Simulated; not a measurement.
# DyBi: the cost of one run

Method: DFT PBE, scalar-relativistic, plane waves, PAW; 4f electrons in the core of a trivalent norm-conserving potential.

### Step 1. The starting structure

Symmetry: P6/mmm, No. 191, hexagonal system. Conventional cell: a = 3.510 Å, b = 3.510 Å, c = 5.179 Å, α = 90.00°, β = 90.00°, γ = 120.00°. Around Dy (site symmetry 6/mmm) lie 2 Bi at 2.59 Å. Around Bi (site symmetry 6/mmm) lie 2 Dy at 2.59 Å.

Structure file:

```
CELL_PARAMETERS angstrom
3.50957 0.00000 0.00000
-1.75478 3.03937 0.00000
0.00000 0.00000 5.17898
ATOMIC_POSITIONS crystal
Dy 0.00000 0.00000 0.00000
Bi 0.00000 0.00000 0.50000
```

The cell is invented: random cell by space group and Wyckoff sites (P6/mmm, No. 191). The dimensions are guesses.

### Step 2. Probe: one point on a coarse mesh

input.yaml reads:

```yaml
crystal:
  lattice:
    - [3.50956629, 0.0, 0.0]
    - [-1.75478314, 3.03937356, 0.0]
    - [0.0, 0.0, 5.17897848]
  atoms:
    - { symbol: Dy, position: [0.0, 0.0, 0.0] }
    - { symbol: Bi, position: [0.0, 0.0, 0.5] }
basis:
  ecutwfc: 630
kpoints:
  mp_grid: { grid: [6, 6, 4] }
hamiltonian:
  xc: pbe
  pseudopotentials:
    kind: paw
    paw: { Dy: "pseudopotentials/pbe/nc/lanthanide_3plus/Dy.nc.paw" }
scf:
  occupations: { method: gaussian, width: 0.1 }
  lower_state_search: "off"
output:
  forces: true
  stress: true
  eigenvalues: true
```

Started as:

```sh
$ dft run input.yaml --threads 1 --pin off --max-ram 2560MiB --backend cpu --events-out ev --progress --plain --runs-dir out
```

What time and memory should one allow on 1 thread of Intel Xeon at 2.70GHz, shared host?

About 2.4 s, with a peak of 0.35 GiB.
